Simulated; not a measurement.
# InB3: one candidate structure, part 2 of 2

Aim: relax InB3 from this start, random cell without symmetry, and see where it ends.

DFT PBE, scalar-relativistic, plane waves, PAW. The steps go on from the part before.

## Step 3: Full relaxation

input.yaml reads:

```yaml
crystal:
  lattice:
    - [3.4206844604, -1.4745001021, 0.0]
    - [3.4206844604, 1.4745001021, 0.0]
    - [-3.091900644, 0.0, 4.9567522286]
  atoms:
    - { symbol: In, position: [0.5, 0.5, 0.5] }
    - { symbol: B, position: [0.5, 0.5, 0.0] }
    - { symbol: B, position: [0.0919762179, 0.0919762179, 0.1645989607] }
    - { symbol: B, position: [0.9080237821, 0.9080237821, 0.8354010393] }
basis:
  ecutwfc: 420
kpoints:
  mp_grid: { grid: [18, 18, 10] }
hamiltonian:
  xc: pbe
scf:
  occupations: { method: gaussian, width: 0.1 }
output:
  forces: true
  stress: true
  eigenvalues: true
relax:
  adjacent_minimum: "off"
  f_tol: 0.01
  max_steps: 80
  cell: { stress_tol: 0.05 }
```

Started as:

```
$ dft run input.yaml --threads 1 --pin off --max-ram 2560MiB --backend cpu --events-out ev --progress --plain --runs-dir out
```

The program printed:

```text
Warning: RAYON_NUM_THREADS=1 ignored (pool sized by the plan → 1); use --threads N
Engine: dft, x86_64-unknown-linux-gnu
Pseudopotentials: kind: paw
Pseudopotential: In, paw, valence charge 13, recommended cutoff 420 eV (normal), In.paw
Pseudopotential: B, paw, valence charge 3, recommended cutoff 420 eV (normal), B.paw
Functional definition: PBE
  parameter kappa = 0.804
  parameter beta = 0.06672455060314922
  exchange = pbe_x(kappa = kappa, mu = beta*pi^2/3)
  correlation = pbe_c(beta = beta)
Crystal: 4 atoms, lattice volume = 50.002 Å³
Basis set: ecut = 420 eV, 969 PW (Γ), exchange–correlation on 50×50×80 points (8 copies of the dense FFT grid, shifted against one another)
Bands: 15, of which v1, the nominal top of the filled ones, is band 11 counted from 1 (10 counted from 0)
Symmetry: 4 space group operations
Space group: C2/m (ITA 12), of the structure as read, at distance tolerance 3.7e-5 Å
k-points: 866 of 3240
Non-local potential: In, projectors of the file, l = 0: 2, l = 1: 2, l = 2: 2, l = 3: 2
Non-local potential: B, projectors of the file, l = 0: 2, l = 1: 2, l = 2: 1
PAW form: soft (Blöchl's): semilocal exchange-correlation on the pseudo side does not see the compensation charge
PAW one-centre angular grid: In, 590 points (default); XC on 64 Gauss nodes
PAW one-centre angular grid: B, 110 points (default); XC on 64 Gauss nodes
Initial density: superposition of atomic densities (neutral atoms: chi_scale 0, normalization atom), corrected by the library's trained network
Initial wavefunctions: pseudopotential atomic-orbital guess
Functional: x = pbe(κ = 0.804, μ = 0.2195149727645171), c = pbe(β = 0.06672455060314922)
SCF iter   1: F=—  HF=-6063.336669 eV  |F-HF|=—  |Δ(HF+E_count)|=         —  Δρ=9.48e-3  dr2=9.77e-2  ethr=1.77e-3  ⟨swp⟩=5.6  Hψ=72447  notcnv=0
preconditioner: auto → none  [metal: Δε(μ)=0.007 eV  Ē_g=13.270 eV  σ=0.100 eV  W_gap=0.04  n_scr=8 (ndim 8)  ℏωp=24.6 eV  f_vac=0.000  D(μ)=0.77/eV (n_scr^D=2)  sad-step TF]
SCF iter   2: F=—  HF=-6063.323335 eV  |F-HF|=—  |Δ(HF+E_count)|=   1.33e-2  Δρ=6.16e-3  dr2=4.91e-2  ethr=4.44e-4  ⟨swp⟩=1.0  Hψ=19920  notcnv=0
SCF iter   3: F=—  HF=-6063.310190 eV  |F-HF|=—  |Δ(HF+E_count)|=   1.31e-2  Δρ=1.15e-3  dr2=6.60e-4  ethr=2.23e-4  ⟨swp⟩=2.0  Hψ=19942  notcnv=0
SCF iter   4: F=—  HF=-6063.309958 eV  |F-HF|=—  |Δ(HF+E_count)|=   2.32e-4  Δρ=2.86e-4  dr2=2.44e-5  ethr=3.00e-6  ⟨swp⟩=2.0  Hψ=24566  notcnv=0
SCF iter   5: F=—  HF=-6063.309975 eV  |F-HF|=—  |Δ(HF+E_count)|=   1.60e-5  Δρ=7.05e-5  dr2=1.21e-6  ethr=1.11e-7  ⟨swp⟩=2.1  Hψ=22131  notcnv=0  defer=51
SCF iter   6: F=-6063.309976 eV  HF=-6063.309976 eV  |F-HF|=6.13e-8  |Δ(HF+E_count)|=   1.94e-6  Δρ=1.74e-5  dr2=9.94e-8  ethr=4.55e-10  ⟨swp⟩=7.2  Hψ=67676  notcnv=0
SCF 1 converged in 6 iterations: F = -6063.309976 eV  dr2 = 9.94e-8
relax step   1: F+E_penalty+E_count = -6063.30997642 eV  Δ(F+E_penalty+E_count) = +0.000e0 eV  max|allowed force component| = 2.498e-2 eV/Å  Δτ_max = 0.0000 Å  P = +0.211 GPa  Ω = 50.002 Å³  (6 SCF iters, dr2 threshold 1.00e-7 eV, accepted)
Crystal: 4 atoms, lattice volume = 50.341 Å³
Basis set: ecut = 420 eV, 981 PW (Γ), exchange–correlation on 50×50×80 points (8 copies of the dense FFT grid, shifted against one another)
Initial density: handed on by an earlier stage of this run
Initial wavefunctions: those handed on with the density
iter 1 solved again at ethr=2.65e-6 eV; its pass at ethr=3.10e-3 eV (dr2=5.83e-4 eV) is discarded
SCF iter   1: F=—  HF=-6063.312255 eV  |F-HF|=—  |Δ(HF+E_count)|=         —  Δρ=7.87e-4  dr2=5.49e-4  ethr=2.65e-6  ⟨swp⟩=2.2  Hψ=89371  notcnv=0
preconditioner: auto → none  [metal: Δε(μ)=0.004 eV  Ē_g=13.190 eV  σ=0.100 eV  W_gap=0.02  n_scr=8 (ndim 8)  ℏωp=24.5 eV  f_vac=0.000  D(μ)=0.75/eV (n_scr^D=2)]
SCF iter   2: F=—  HF=-6063.312137 eV  |F-HF|=—  |Δ(HF+E_count)|=   1.18e-4  Δρ=3.30e-4  dr2=4.09e-5  ethr=2.50e-6  ⟨swp⟩=2.0  Hψ=15690  notcnv=0
SCF iter   3: F=—  HF=-6063.312147 eV  |F-HF|=—  |Δ(HF+E_count)|=   9.33e-6  Δρ=8.95e-5  dr2=2.42e-6  ethr=1.86e-7  ⟨swp⟩=2.6  Hψ=18117  notcnv=0
iter 4 did not close the SCF: its close was put off for the readings that it lacked (scf_convergence_deferred on its scf_iter line)
SCF iter   4: F=-6063.312148 eV  HF=-6063.312148 eV  |F-HF|=1.20e-8  |Δ(HF+E_count)|=   1.24e-6  Δρ=2.40e-5  dr2=1.91e-7  ethr=1.10e-8  ⟨swp⟩=2.7  Hψ=22297  notcnv=0
iter 5 did not close the SCF: its close was put off for the readings that it lacked (scf_convergence_deferred on its scf_iter line)
SCF iter   5: F=-6063.312148 eV  HF=-6063.312148 eV  |F-HF|=3.27e-10  |Δ(HF+E_count)|=   5.10e-8  Δρ=2.38e-6  dr2=2.00e-9  ethr=8.67e-10  ⟨swp⟩=2.0  Hψ=22061  notcnv=0
SCF iter   6: F=-6063.312148 eV  HF=-6063.312148 eV  |F-HF|=2.55e-11  |Δ(HF+E_count)|=  3.50e-10  Δρ=6.34e-7  dr2=1.39e-10  ethr=9.07e-12  ⟨swp⟩=1.4  Hψ=45433  notcnv=0
SCF 2 converged in 6 iterations: F = -6063.312148 eV  dr2 = 1.39e-10
relax step   2: F+E_penalty+E_count = -6063.31214811 eV  Δ(F+E_penalty+E_count) = -2.172e-3 eV  max|allowed force component| = 1.209e-2 eV/Å  Δτ_max = 0.0008 Å  P = -0.102 GPa  Ω = 50.341 Å³  energy of the carried Pulay correction = -4.038e-4 eV  (6 SCF iters, dr2 threshold 4.00e-7 eV, accepted)
Crystal: 4 atoms, lattice volume = 50.254 Å³
iter 1 solved again at ethr=6.77e-7 eV; its pass at ethr=3.10e-3 eV (dr2=1.49e-4 eV) is discarded
SCF iter   1: F=—  HF=-6063.312471 eV  |F-HF|=—  |Δ(HF+E_count)|=         —  Δρ=4.71e-4  dr2=1.36e-4  ethr=6.77e-7  ⟨swp⟩=2.0  Hψ=83005  notcnv=0
preconditioner: auto → none  [metal: Δε(μ)=0.007 eV  Ē_g=13.186 eV  σ=0.100 eV  W_gap=0.04  n_scr=8 (ndim 8)  ℏωp=24.6 eV  f_vac=0.000  D(μ)=0.75/eV (n_scr^D=2)]
SCF iter   2: F=—  HF=-6063.312441 eV  |F-HF|=—  |Δ(HF+E_count)|=   3.07e-5  Δρ=1.61e-4  dr2=9.75e-6  ethr=6.17e-7  ⟨swp⟩=2.5  Hψ=17465  notcnv=0
SCF iter   3: F=—  HF=-6063.312440 eV  |F-HF|=—  |Δ(HF+E_count)|=   3.20e-7  Δρ=4.19e-5  dr2=4.34e-7  ethr=4.43e-8  ⟨swp⟩=2.6  Hψ=18505  notcnv=0
iter 4 did not close the SCF: its close was put off for the readings that it lacked (scf_convergence_deferred on its scf_iter line)
SCF iter   4: F=-6063.312440 eV  HF=-6063.312440 eV  |F-HF|=4.58e-9  |Δ(HF+E_count)|=   2.13e-7  Δρ=1.15e-5  dr2=3.33e-8  ethr=1.97e-9  ⟨swp⟩=2.4  Hψ=22390  notcnv=0
iter 5 did not close the SCF: its close was put off for the readings that it lacked (scf_convergence_deferred on its scf_iter line)
SCF iter   5: F=-6063.312440 eV  HF=-6063.312440 eV  |F-HF|=1.80e-10  |Δ(HF+E_count)|=   1.23e-8  Δρ=1.21e-6  dr2=7.43e-10  ethr=1.51e-10  ⟨swp⟩=2.1  Hψ=22096  notcnv=0
SCF iter   6: F=-6063.312440 eV  HF=-6063.312440 eV  |F-HF|=2.09e-11  |Δ(HF+E_count)|=  9.64e-11  Δρ=4.43e-7  dr2=5.66e-11  ethr=3.38e-12  ⟨swp⟩=1.2  Hψ=40610  notcnv=0
SCF 3 converged in 6 iterations: F = -6063.312440 eV  dr2 = 5.66e-11
relax step   3: F+E_penalty+E_count = -6063.31244042 eV  Δ(F+E_penalty+E_count) = -2.923e-4 eV  max|allowed force component| = 1.056e-2 eV/Å  Δτ_max = 0.0043 Å  P = +0.034 GPa  Ω = 50.254 Å³  energy of the carried Pulay correction = -3.005e-4 eV  (6 SCF iters, dr2 threshold 2.29e-7 eV, accepted)
Crystal: 4 atoms, lattice volume = 50.271 Å³
iter 1 solved again at ethr=1.68e-7 eV; its pass at ethr=3.10e-3 eV (dr2=3.70e-5 eV) is discarded
SCF iter   1: F=—  HF=-6063.312456 eV  |F-HF|=—  |Δ(HF+E_count)|=         —  Δρ=2.57e-4  dr2=3.62e-5  ethr=1.68e-7  ⟨swp⟩=2.9  Hψ=82697  notcnv=0
preconditioner: auto → none  [metal: Δε(μ)=0.010 eV  Ē_g=13.188 eV  σ=0.100 eV  W_gap=0.05  n_scr=8 (ndim 8)  ℏωp=24.6 eV  f_vac=0.000  D(μ)=0.75/eV (n_scr^D=2)]
SCF iter   2: F=—  HF=-6063.312451 eV  |F-HF|=—  |Δ(HF+E_count)|=   4.26e-6  Δρ=8.37e-5  dr2=2.13e-6  ethr=1.64e-7  ⟨swp⟩=2.4  Hψ=17112  notcnv=0
SCF iter   3: F=—  HF=-6063.312450 eV  |F-HF|=—  |Δ(HF+E_count)|=   1.34e-6  Δρ=2.45e-5  dr2=1.30e-7  ethr=9.68e-9  ⟨swp⟩=2.4  Hψ=17496  notcnv=0
iter 4 did not close the SCF: its close was put off for the readings that it lacked (scf_convergence_deferred on its scf_iter line)
SCF iter   4: F=-6063.312450 eV  HF=-6063.312450 eV  |F-HF|=1.37e-9  |Δ(HF+E_count)|=   6.71e-8  Δρ=5.60e-6  dr2=9.09e-9  ethr=5.90e-10  ⟨swp⟩=2.6  Hψ=18454  notcnv=0
iter 5 did not close the SCF: its close was put off for the readings that it lacked (scf_convergence_deferred on its scf_iter line)
SCF iter   5: F=-6063.312450 eV  HF=-6063.312450 eV  |F-HF|=4.91e-11  |Δ(HF+E_count)|=   3.78e-9  Δρ=6.21e-7  dr2=1.36e-10  ethr=4.13e-11  ⟨swp⟩=2.8  Hψ=22497  notcnv=0
SCF iter   6: F=-6063.312450 eV  HF=-6063.312450 eV  |F-HF|=4.55e-12  |Δ(HF+E_count)|=  2.73e-12  Δρ=1.59e-7  dr2=7.47e-12  ethr=1.00e-12  ⟨swp⟩=1.9  Hψ=40199  notcnv=0
SCF 4 converged in 6 iterations: F = -6063.312450 eV  dr2 = 7.47e-12
relax step   4: F+E_penalty+E_count = -6063.31245017 eV  Δ(F+E_penalty+E_count) = -9.752e-6 eV  max|allowed force component| = 2.194e-3 eV/Å  Δτ_max = 0.0026 Å  P = -0.000 GPa  Ω = 50.271 Å³  energy of the carried Pulay correction = -3.208e-4 eV  (6 SCF iters, dr2 threshold 1.38e-8 eV, accepted)
Initial wavefunctions: pseudopotential atomic-orbital guess (no wavefunctions were taken with the density)
iter 1 solved again at ethr=2.54e-7 eV; its pass at ethr=3.10e-3 eV (dr2=5.60e-5 eV) is discarded
SCF iter   1: F=—  HF=-6063.312811 eV  |F-HF|=—  |Δ(HF+E_count)|=         —  Δρ=3.53e-5  dr2=7.48e-8  ethr=2.54e-7  ⟨swp⟩=2.5  Hψ=101618  notcnv=0
preconditioner: auto → none  [metal: Δε(μ)=0.008 eV  Ē_g=13.188 eV  σ=0.100 eV  W_gap=0.05  n_scr=8 (ndim 8)  ℏωp=24.6 eV  f_vac=0.000  D(μ)=0.75/eV (n_scr^D=2)]
SCF iter   2: F=—  HF=-6063.312816 eV  |F-HF|=—  |Δ(HF+E_count)|=   5.75e-6  Δρ=1.79e-5  dr2=1.97e-8  ethr=3.40e-10  ⟨swp⟩=2.1  Hψ=22638  notcnv=0
SCF iter   3: F=—  HF=-6063.312817 eV  |F-HF|=—  |Δ(HF+E_count)|=   1.83e-7  Δρ=4.26e-6  dr2=2.99e-9  ethr=8.95e-11  ⟨swp⟩=2.0  Hψ=22531  notcnv=0
SCF iter   4: F=—  HF=-6063.312817 eV  |F-HF|=—  |Δ(HF+E_count)|=   6.31e-9  Δρ=5.68e-7  dr2=9.42e-11  ethr=1.36e-11  ⟨swp⟩=2.0  Hψ=22513  notcnv=0
iter 5 did not close the SCF: its close was put off for the readings that it lacked (scf_convergence_deferred on its scf_iter line)
SCF iter   5: F=-6063.312817 eV  HF=-6063.312817 eV  |F-HF|=2.73e-12  |Δ(HF+E_count)|=  3.64e-12  Δρ=8.53e-8  dr2=1.71e-12  ethr=1.00e-12  ⟨swp⟩=2.0  Hψ=17320  notcnv=0
SCF iter   6: F=-6063.312817 eV  HF=-6063.312817 eV  |F-HF|=3.64e-12  |Δ(HF+E_count)|=  1.82e-12  Δρ=2.84e-8  dr2=2.76e-13  ethr=1.00e-12  ⟨swp⟩=3.2  Hψ=44758  notcnv=0
SCF 5 converged in 6 iterations: F = -6063.312817 eV  dr2 = 2.76e-13
relax step   5: F+E_penalty+E_count = -6063.31281657 eV  Δ(F+E_penalty+E_count) = -3.664e-4 eV  max|allowed force component| = 2.269e-3 eV/Å  Δτ_max = 0.0000 Å  P = +0.005 GPa  Ω = 50.271 Å³  stress off target by 2.38e-2 GPa  SCF on the basis re-selected at this cell (its energy is not comparable with the rows above)  (6 SCF iters)
basis re-selected at this cell: Δ(F+E_penalty+E_count) = -3.664e-4 eV, ΔP = +0.006 GPa vs the last step (what re-selecting the basis moved, of the pressure what is left beyond the Pulay correction that the steps carried, after the strain that the cell walked since its last selection, with what the two solves' SCF thresholds leave and, on support functions, any second-order correction that the steps lacked; it is no measure of the basis error at this ecutwfc). This SCF's stress stands 2.38e-2 GPa from its target on what of the cell is left free (relax.cell.stress_tol is 5.00e-2 GPa) and its largest allowed force component is 2.27e-3 eV/Å (relax.f_tol is 1.00e-2 eV/Å): within both
SCF converged after 6 iterations
Free energy (F): -6063.312817 eV
Harris-Foulkes:  -6063.312817 eV  (|F-HF|=3.64e-12)
Internal energy: -6063.309075 eV  (E = F + TS)
E sigma→0 (E₀):  -6063.310946 eV
Entropy (-TS):   -0.003741 eV (-0.935 meV/atom)
Fermi energy:    8.896795 eV
--- Per-component energies (eV) ---
  E_band       = -11.943646
  E_kinetic    = 384.025892
  E_local      = -1264.232221  (includes V_loc(G=0)·N_el)
  E_nonlocal   = 403.042956
  E_hartree    = 493.424147
  E_xc         = -309.885596
  E_vxc        = -211.268743  (∫ρ·V_xc dr)
  E_paw        = -4390.115117  (= ΣΔE_a)
  E_vpaw       = -310.359823  (= ΣTr[D̂ρ^β])
  E_aug_tail   = 0.000018  (compensation charges beyond the density's cutoff)
  E_ewald      = -1379.569154
  E_smearing   = -0.003741  (= −TS)
  E_closure    = 0.000000  (closes the sum)
  Σ components = -6063.312817   (vs F -6063.312817, Δ=0.00e0)
--- Forces (eV/Å), atoms counted from 1 ---
  atom   1  In     0.00000000     0.00000000     0.00000000
  atom   2  B      0.00000000     0.00000000     0.00000000
  atom   3  B     -0.00182353    -0.00000000    -0.00226877
  atom   4  B      0.00182353     0.00000000     0.00226877
  max |Σ_I F_I| component: 0.00e0 eV/Å
--- Stress (GPa, compression-positive) ---
       -0.018290      -0.000000      -0.002834
       -0.000000       0.010686       0.000000
       -0.002834       0.000000       0.023573
  P = ⅓ Tr σ = 0.0053 GPa (0.053 kbar)
--- Band table (eV; the first three rows and the last of 866) ---
  k-point 0: bands = ["-5.8753", "-5.4115", "-5.3662", "-5.2569", "-5.1903", "-4.2148", "1.6434", "2.2806", "5.3580", "6.2441", "12.6901", "12.7603", "13.2664", "14.0404", "14.4537"]
  k-point 1: bands = ["-5.8737", "-5.4097", "-5.3669", "-5.2570", "-5.1903", "-4.1893", "1.0500", "2.9681", "5.3582", "6.2858", "12.0126", "12.5782", "13.6921", "14.0560", "14.2509"]
  k-point 2: bands = ["-5.8699", "-5.4050", "-5.3686", "-5.2573", "-5.1901", "-4.1176", "0.3370", "3.9641", "5.3584", "6.4017", "11.0546", "12.0207", "13.6998", "14.0972", "14.6740"]
  k-point 865: bands = ["-5.8841", "-5.5360", "-5.2705", "-5.2391", "-5.1524", "-3.2986", "1.5138", "4.1145", "4.4342", "5.2230", "7.6197", "7.6724", "13.1405", "14.1878", "14.8487"]
--- Relaxed structure (4 steps of the walk, 4 accepted, 1 SCFs on fresh bases) ---
  F+E_penalty+E_count = -6063.31281657 eV   max|allowed force component| = 2.269e-3 eV/Å   (the final SCF, on the basis selected at the relaxed cell)
  cell:  # Å, volume = 50.2708 Å³
    - [3.427215090278675, -1.475442277665625, -0.03371556249344302]
    - [3.427215090278675, 1.475442277665625, -0.03371556249344302]
    - [-3.146659201950585, -8.821911698395575e-18, 5.001705886039262]
  atoms:
    - { symbol: In, position: [0.5, 0.5, 0.49999999999999994] }
    - { symbol: B, position: [0.5, 0.5, 8.673617379884035e-19] }
    - { symbol: B, position: [0.09098383776552876, 0.09098383776552876, 0.16472494138773314] }
    - { symbol: B, position: [0.909016162234471, 0.909016162234471, 0.8352750586122667] }
```

Run time: 2.1 min. Hardware: 1 thread of an x86-64 CPU, shared host; peak memory 0.92 GiB.

Relaxation path:

| step | E - E(step 1) (eV/cell) | largest force component (eV/Å) | pressure (GPa) | volume (Å³) |
| --- | --- | --- | --- | --- |
| 1 | 0.0000 | 0.0250 | 0.21 | 50.00 |
| 2 | -0.0022 | 0.0121 | -0.10 | 50.34 |
| 3 | -0.0025 | 0.0106 | 0.03 | 50.25 |
| 4 | -0.0025 | 0.0022 | 0.00 | 50.27 |
| 5 | -0.0028 | 0.0023 | 0.01 | 50.27 |

Step 1 is the start. Step 5 repeats the geometry before it on a plane-wave basis chosen anew for that cell, so its energy need not be comparable with the rows above.

Lengths and angles in the start's conventional setting:

|  | before | after | change |
| --- | --- | --- | --- |
| a (Å) | 6.841 | 6.855 | +0.2 % |
| b (Å) | 2.949 | 2.951 | +0.1 % |
| c (Å) | 5.842 | 5.909 | +1.1 % |
| β (°) | 121.95 | 122.74 | +0.6 % |
| volume (Å³/atom) | 12.50 | 12.57 | +0.5 % |
| shortest distance (Å) | 1.649 | 1.649 | 0.0 % |
| space group (0.01 Å) | C2/m | C2/m | same |

The run keeps the 4 symmetry operations of the start, so it could not have lowered the symmetry.

## Step 4: Variant: xc_grid 4, mp_grid.grid [14, 14, 8], xc lda, ecutwfc left out

input.yaml reads:

```yaml
crystal:
  lattice:
    - [3.4272150903, -1.4754422777, -0.0337155625]
    - [3.4272150903, 1.4754422777, -0.0337155625]
    - [-3.146659202, 0.0, 5.001705886]
  atoms:
    - { symbol: In, position: [0.5, 0.5, 0.5] }
    - { symbol: B, position: [0.5, 0.5, 0.0] }
    - { symbol: B, position: [0.0909838378, 0.0909838378, 0.1647249414] }
    - { symbol: B, position: [0.9090161622, 0.9090161622, 0.8352750586] }
basis:
  xc_grid: 4
kpoints:
  mp_grid: { grid: [14, 14, 8] }
hamiltonian:
  xc: lda
scf:
  occupations: { method: gaussian, width: 0.1 }
output:
  forces: true
  eigenvalues: true
  stress: true
```

Started as:

```
$ dft run input.yaml --threads 1 --pin off --max-ram 2560MiB --backend cpu --events-out ev --progress --plain --runs-dir out
```

The program printed, shortened:

```text
Warning: RAYON_NUM_THREADS=1 ignored (pool sized by the plan → 1); use --threads N
[...]
[... 3 set-up lines as earlier in the session ...]
Functional definition: SPW92
[...]
Crystal: 4 atoms, lattice volume = 50.271 Å³
Basis set: ecut = 420 eV, 981 PW (Γ), exchange–correlation on 100×100×160 points (64 copies of the dense FFT grid, shifted against one another)
Bands: 15, of which v1, the nominal top of the filled ones, is band 11 counted from 1 (10 counted from 0)
[... 2 set-up lines as earlier in the session ...]
k-points: 429 of 1568
[...]
SCF iter   1: F=—  HF=-5904.136853 eV  |F-HF|=—  |Δ(HF+E_count)|=         —  Δρ=1.19e-2  dr2=1.49e-1  ethr=1.77e-3  ⟨swp⟩=5.6  Hψ=35188  notcnv=0
[...]
SCF iter   6: F=-5904.090644 eV  HF=-5904.090644 eV  |F-HF|=5.49e-8  |Δ(HF+E_count)|=   8.92e-7  Δρ=1.50e-5  dr2=7.85e-8  ethr=4.55e-10  ⟨swp⟩=4.9  Hψ=34690  notcnv=0
[...]
SCF converged after 6 iterations
Free energy (F): -5904.090644 eV
[...]
E sigma→0 (E₀):  -5904.089034 eV
Entropy (-TS):   -0.003220 eV (-0.805 meV/atom)
Fermi energy:    8.595523 eV
[...]
--- Forces (eV/Å), atoms counted from 1 ---
  atom   1  In    -0.00000000     0.00000000     0.00000000
  atom   2  B     -0.00000000     0.00000000     0.00000000
  atom   3  B      0.04035729    -0.00000000    -0.18095545
  atom   4  B     -0.04035729     0.00000000     0.18095545
[...]
--- Stress (GPa, compression-positive) ---
       -5.054135      -0.000000      -0.570085
       -0.000000      -7.002161       0.000000
       -0.570085       0.000000      -6.738784
  P = ⅓ Tr σ = -6.2650 GPa (-62.650 kbar)
--- Band table (eV; the first three rows and the last of 429) ---
  k-point 0: bands = ["-6.0709", "-5.6110", "-5.5673", "-5.4448", "-5.3793", "-4.3548", "1.3122", "2.0945", "5.0846", "5.9756", "12.3747", "12.4599", "12.9336", "13.7398", "14.1689"]
[...]
```

Run time: 12 s. Hardware: 1 thread of an x86-64 CPU, shared host; peak memory 0.62 GiB.

```
    run     ending   energy change  pressure (GPa)  gap (eV)  force (eV/Å)  cycles     time
 step 3  converged               -             0.0      0.00          0.00       -  2.1 min
variant  converged  not comparable            -6.3      0.00          0.19       6     12 s
```

A change of functional puts the total energy on another scale; the pressure goes from 0.0 to -6.3 GPa and the largest force goes from 0.00 to 0.19 eV/Å. The numerical grids and k-point mesh changed too.

## Step 5: Results

This closing draws on all 2 parts. Changes of volume or cell count from the first structure of part 1.

Formation energies count from the elements, computed with the same settings in runs not shown here.

| quantity | value |
| --- | --- |
| cell (conventional) | a = 6.855 Å, b = 2.951 Å, c = 5.909 Å, α = 90.00°, β = 122.74°, γ = 90.00° |
| space group | C2/m (No. 12) |
| volume | 12.57 Å³/atom |
| gap on the mesh | none (metal) |
| formation energy from the elements | +0.569 eV/atom |

**Reading.** The structure ended in another space group than at the start: P1 to C2/m. The formation energy of +0.57 eV/atom is positive, so the elements lie lower than this structure; another structure of the compound can lie lower.
